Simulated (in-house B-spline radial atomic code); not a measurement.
# Bk⁷⁺: excited configurations

Aim: the energies of several excited configurations of Bk⁷⁺ above a reference configuration, each from its own self-consistent run.

Program: in-house B-spline radial atomic code version 1. Level of theory: Dirac-Hartree-Fock, average of configuration, Fermi nucleus, basis-set limit. These are calculated values, not measurements, unless marked.

## Step 1: The atom as given

```
element       : berkelium (Z = 97)
charge        : +7
electrons     : 90
configuration : [Rn] 5f4
Hamiltonian   : Dirac-Coulomb
nucleus       : Fermi, rms radius 5.815 fm
```

The outer shells:

[Rn] 5f4
```
[Rn] core
5f [↑ ][↑ ][↑ ][↑ ][  ][  ][  ]
```

The boxes draw the filling by Hund's rule, which heavy ions in jj coupling don't follow; these runs average over all states of the configuration.

Settings of the run:

```ini
Z = 97
electrons = 90.0
configuration = [Rn] 5f4
hamiltonian = dirac
method = hf
spin_polarised = False
nucleus = fermi
rms_radius = 5.815319278795736
mass_number = 247
atomic_mass = 247.070305889
speed_of_light = 137.035999084
```

The reference is known from an earlier run: -32173.041994 hartree in all. Up to eight levels, counted from the top:

| orbital | occupation | energy (eV) | <r> (bohr) |
| --- | --- | --- | --- |
| 5p3/2 | 4 | -370.38 | 0.6966 |
| 5d3/2 | 4 | -251.14 | 0.7628 |
| 5d5/2 | 6 | -238.56 | 0.7877 |
| 6s1/2 | 2 | -160.02 | 1.255 |
| 6p1/2 | 2 | -131.30 | 1.344 |
| 6p3/2 | 4 | -113.15 | 1.505 |
| 5f5/2 | 1.71429 | -111.87 | 0.9974 |
| 5f7/2 | 2.28571 | -109.99 | 1.014 |

## Step 2: Run with [Rn] 5f2 7g1 8s1

The settings differ from step 1 so:

```diff
@@ -2,3 +2,3 @@
 electrons = 90.0
-configuration = [Rn] 5f4
+configuration = [Rn] 5f2 7g1 8s1
 hamiltonian = dirac
```

The program writes no log. Results of the run, from its result record (rounded, main fields):

```text
{
  "status": "converged",
  "scf [iteration, energy, orbital gradient]": [
    [1, -32147.3039085, 2.19],
    [2, -32164.8303145, 0.371],
    [3, -32166.6467745, 0.132],
    [4, -32166.834336, 0.0504],
    [5, -32166.8607822, 0.0129],
    [6, -32166.8630397, 0.00319],
    [7, -32166.8631956, 0.000216],
    [8, -32166.8631963, 3.08e-05],
    [9, -32166.8631963, 4.98e-07]
  ],
  "energy [hartree]": {"total": -32166.8631963, "kinetic": 40540.7808073, "nuclear": -83651.9279004, "coulomb": 11451.0635109, "exact_exchange": -506.77961409},
  "breit [hartree]": {"gaunt": 51.10704, "retardation": -5.355733, "frequency_dependence": -1.303017},
  "qed [hartree]": {"self_energy": 42.83635, "uehling": -11.62533, "wichmann_kroll": 0.6553779},
  "recoil [hartree]": 0.03952291,
  "total_with_corrections [hartree]": -32090.5089948,
  "orbitals [hartree, bohr; first row names the columns]": [
    ["name", "occ", "eps", "<r>"],
    ["1s1/2", 2.0, -4876.4249, 0.012602],
    ["2s1/2", 2.0, -941.11353, 0.05201],
    ["2p1/2", 2.0, -908.42917, 0.041832],
    ["2p3/2", 4.0, -724.65529, 0.052732],
    ["3s1/2", 2.0, -248.85749, 0.13565],
    ["3p1/2", 2.0, -233.95675, 0.12713],
    ["3p3/2", 4.0, -190.62069, 0.14658],
    ["3d3/2", 4.0, -167.45901, 0.12619],
    ["3d5/2", 6.0, -159.00864, 0.13185],
    ["4s1/2", 2.0, -70.981425, 0.29329],
    ["4p1/2", 2.0, -64.105141, 0.29087],
    ["4p3/2", 4.0, -52.353596, 0.32729],
    ["4d3/2", 4.0, -41.474466, 0.32215],
    ["4d5/2", 6.0, -39.341941, 0.33291],
    ["5s1/2", 2.0, -20.647478, 0.60104],
    ["5p1/2", 2.0, -17.748432, 0.62028],
    ["5p3/2", 4.0, -14.746683, 0.69231],
    ["4f5/2", 6.0, -24.996647, 0.31797],
    ["4f7/2", 8.0, -24.424026, 0.32315],
    ["5d3/2", 4.0, -10.310536, 0.75438],
    ["5d5/2", 6.0, -9.8376713, 0.77816],
    ["6s1/2", 2.0, -6.7631063, 1.2185],
    ["6p1/2", 2.0, -5.6513537, 1.2959],
    ["6p3/2", 4.0, -4.911867, 1.4391],
    ["5f5/2", 0.85714, -5.1331872, 0.95426],
    ["5f7/2", 1.1429, -5.0574063, 0.96807],
    ["7g7/2", 0.44444, -0.74259224, 6.654],
    ["7g9/2", 0.55556, -0.74281338, 6.6553],
    ["8s1/2", 1.0, -1.6690984, 3.7917]
  ],
  "sum_r [bohr^k]": {"-1": 862.6159, "1": 49.1425, "2": 100.1935},
  "energy_minus_base [hartree]": 6.17879815,
  "energy_minus_base_with_corrections [hartree]": 6.19527344
}
```

It took 1.6 s on 1 thread, shared host.

energy_minus_base is the energy less that of the reference run.

## Step 3: Configuration [Xe] 4f14 5d10 5f3 6s2 6p5 6d1 7s1

The settings differ from step 2 so:

```diff
@@ -2,3 +2,3 @@
 electrons = 90.0
-configuration = [Rn] 5f2 7g1 8s1
+configuration = [Xe] 4f14 5d10 5f3 6s2 6p5 6d1 7s1
 hamiltonian = dirac
```

From the record:

```text
{
  "status": "converged",
  "scf [iteration, energy, orbital gradient]": [
    [1, -32149.8434115, 2.19],
    [2, -32166.6773312, 0.46],
    [3, -32169.824756, 0.146],
    [4, -32170.09362, 0.0478],
    [5, -32170.1226435, 0.015],
    [6, -32170.126087, 0.00366],
    [7, -32170.1263261, 0.000208],
    [8, -32170.1263265, 3.16e-05],
    [9, -32170.1263265, 1.15e-06],
    [10, -32170.1263265, 1.02e-07]
  ],
  "energy [hartree]": {"total": -32170.1263265, "kinetic": 40542.6039016, "nuclear": -83718.5785806, "coulomb": 11512.5750464, "exact_exchange": -506.726693874},
  "breit [hartree]": {"gaunt": 51.09504, "retardation": -5.35405, "frequency_dependence": -1.30218},
  "qed [hartree]": {"self_energy": 42.83443, "uehling": -11.62523, "wichmann_kroll": 0.6553667},
  "recoil [hartree]": 0.03951892,
  "total_with_corrections [hartree]": -32093.783431,
  "orbitals [hartree, bohr; first row names the columns]": [
    ["name", "occ", "eps", "<r>"],
    ["1s1/2", 2.0, -4875.7285, 0.012602],
    ["2s1/2", 2.0, -940.38444, 0.052009],
    ["2p1/2", 2.0, -907.70529, 0.041832],
    ["2p3/2", 4.0, -723.92443, 0.052731],
    ["3s1/2", 2.0, -248.10737, 0.13565],
    ["3p1/2", 2.0, -233.20658, 0.12713],
    ["3p3/2", 4.0, -189.87062, 0.14658],
    ["3d3/2", 4.0, -166.71232, 0.12619],
    ["3d5/2", 6.0, -158.26128, 0.13185],
    ["4s1/2", 2.0, -70.24554, 0.29332],
    ["4p1/2", 2.0, -63.368214, 0.29093],
    ["4p3/2", 4.0, -51.620792, 0.32737],
    ["4d3/2", 4.0, -40.74503, 0.32222],
    ["4d5/2", 6.0, -38.613452, 0.33299],
    ["5s1/2", 2.0, -19.948964, 0.60211],
    ["5p1/2", 2.0, -17.056385, 0.62233],
    ["5p3/2", 4.0, -14.071503, 0.69554],
    ["4f5/2", 6.0, -24.268458, 0.3181],
    ["4f7/2", 8.0, -23.696321, 0.32329],
    ["5d3/2", 4.0, -9.6656345, 0.75767],
    ["5d5/2", 6.0, -9.1988406, 0.78207],
    ["5f5/2", 1.2857, -4.5110457, 0.97224],
    ["5f7/2", 1.7143, -4.439083, 0.98697],
    ["6s1/2", 2.0, -6.1676722, 1.2331],
    ["6p1/2", 1.6667, -5.1212383, 1.3187],
    ["6p3/2", 3.3333, -4.4237914, 1.4726],
    ["6d3/2", 0.4, -3.1225435, 1.7574],
    ["6d5/2", 0.6, -3.0460061, 1.8075],
    ["7s1/2", 1.0, -2.6081842, 2.3933]
  ],
  "sum_r [bohr^k]": {"-1": 863.3031, "1": 42.74082, "2": 42.62545},
  "energy_minus_base [hartree]": 2.91566798,
  "energy_minus_base_with_corrections [hartree]": 2.92083722
}
```

It took 1.5 s on 1 thread, shared host.

## Step 4: Configuration [Xe] 4f13 5d9 5f4 6s2 6p6 6g1 7g1

The settings differ from step 3 so:

```diff
@@ -2,3 +2,3 @@
 electrons = 90.0
-configuration = [Xe] 4f14 5d10 5f3 6s2 6p5 6d1 7s1
+configuration = [Xe] 4f13 5d9 5f4 6s2 6p6 6g1 7g1
 hamiltonian = dirac
```

From the record:

```text
{
  "status": "converged",
  "scf [iteration, energy, orbital gradient]": [
    [1, -32112.590335, 2.19],
    [2, -32137.5297605, 0.527],
    [3, -32141.7149167, 0.181],
    [4, -32142.1567732, 0.0698],
    [5, -32142.2696559, 0.047],
    [6, -32142.2877664, 0.00595],
    [7, -32142.2890742, 0.00105],
    [8, -32142.2891948, 0.000596],
    [9, -32142.2892184, 0.000341],
    [10, -32142.2892306, 0.000141],
    [11, -32142.2892317, 3.84e-05],
    [12, -32142.2892318, 8.22e-06],
    [13, -32142.2892318, 1.17e-06],
    [14, -32142.2892318, 1.24e-07]
  ],
  "energy [hartree]": {"total": -32142.2892318, "kinetic": 40518.8813914, "nuclear": -83530.5371782, "coulomb": 11371.1843358, "exact_exchange": -501.817780763},
  "breit [hartree]": {"gaunt": 51.09576, "retardation": -5.355425, "frequency_dependence": -1.304006},
  "qed [hartree]": {"self_energy": 42.84323, "uehling": -11.62668, "wichmann_kroll": 0.6554559},
  "recoil [hartree]": 0.03953693,
  "total_with_corrections [hartree]": -32065.9413664,
  "orbitals [hartree, bohr; first row names the columns]": [
    ["name", "occ", "eps", "<r>"],
    ["1s1/2", 2.0, -4877.7032, 0.012602],
    ["2s1/2", 2.0, -942.44308, 0.052011],
    ["2p1/2", 2.0, -909.7485, 0.041833],
    ["2p3/2", 4.0, -725.98587, 0.052733],
    ["3s1/2", 2.0, -250.19814, 0.13563],
    ["3p1/2", 2.0, -235.29727, 0.12711],
    ["3p3/2", 4.0, -191.94735, 0.14653],
    ["3d3/2", 4.0, -168.78898, 0.12615],
    ["3d5/2", 6.0, -160.33706, 0.1318],
    ["4s1/2", 2.0, -72.039949, 0.29257],
    ["4p1/2", 2.0, -65.157991, 0.29006],
    ["4p3/2", 4.0, -53.320187, 0.32609],
    ["4d3/2", 4.0, -42.425482, 0.32093],
    ["4d5/2", 6.0, -40.270039, 0.33157],
    ["5s1/2", 2.0, -21.094962, 0.59562],
    ["5p1/2", 2.0, -18.163722, 0.61381],
    ["5p3/2", 4.0, -15.076138, 0.6846],
    ["4f5/2", 5.5714, -26.043471, 0.31489],
    ["4f7/2", 7.4286, -25.461727, 0.31992],
    ["5d3/2", 3.6, -10.650705, 0.74277],
    ["5d5/2", 5.4, -10.160153, 0.7659],
    ["5f5/2", 1.7143, -5.3053307, 0.92928],
    ["5f7/2", 2.2857, -5.2221381, 0.94284],
    ["6s1/2", 2.0, -6.8520752, 1.2067],
    ["6p1/2", 2.0, -5.7301739, 1.2816],
    ["6p3/2", 4.0, -4.9723407, 1.4245],
    ["6g7/2", 0.44444, -1.0335669, 3.4874],
    ["6g9/2", 0.55556, -1.0341311, 3.4922],
    ["7g7/2", 0.44444, -0.84049827, 7.0646],
    ["7g9/2", 0.55556, -0.84058852, 7.0649]
  ],
  "sum_r [bohr^k]": {"-1": 861.3645, "1": 49.64909, "2": 101.4222},
  "energy_minus_base [hartree]": 30.7527627,
  "energy_minus_base_with_corrections [hartree]": 30.7629018
}
```

It took 2.3 s on 1 thread, shared host.

## Step 5: The excitation energies

| net move | configuration | energy above the reference (eV) | with Breit, QED, recoil (eV) | largest <r> (bohr) |
| --- | --- | --- | --- | --- |
| 5f, 6p → 6d, 7s | [Xe] 4f14 5d10 5f3 6s2 6p5 6d1 7s1 | 79.339 | 79.480 | 2.39 |
| 2×5f → 7g, 8s | [Rn] 5f2 7g1 8s1 | 168.13 | 168.58 | 6.66 |
| 4f, 5d → 6g, 7g | [Xe] 4f13 5d9 5f4 6s2 6p6 6g1 7g1 | 836.83 | 837.10 | 7.06 |

What this shows: The energies run from 79.339 eV (5f, 6p → 6d, 7s) to 836.83 eV (4f, 5d → 6g, 7g). 2 of them lie more than 2 % above the ionisation threshold that Koopmans' theorem gives (109.99 eV), where such states can decay by emitting an electron. Two partly filled shells share a symmetry and can mix in the average, which may lower the energy, for: 4f, 5d → 6g, 7g. These are averages over configurations, without correlation, not spectroscopic levels.
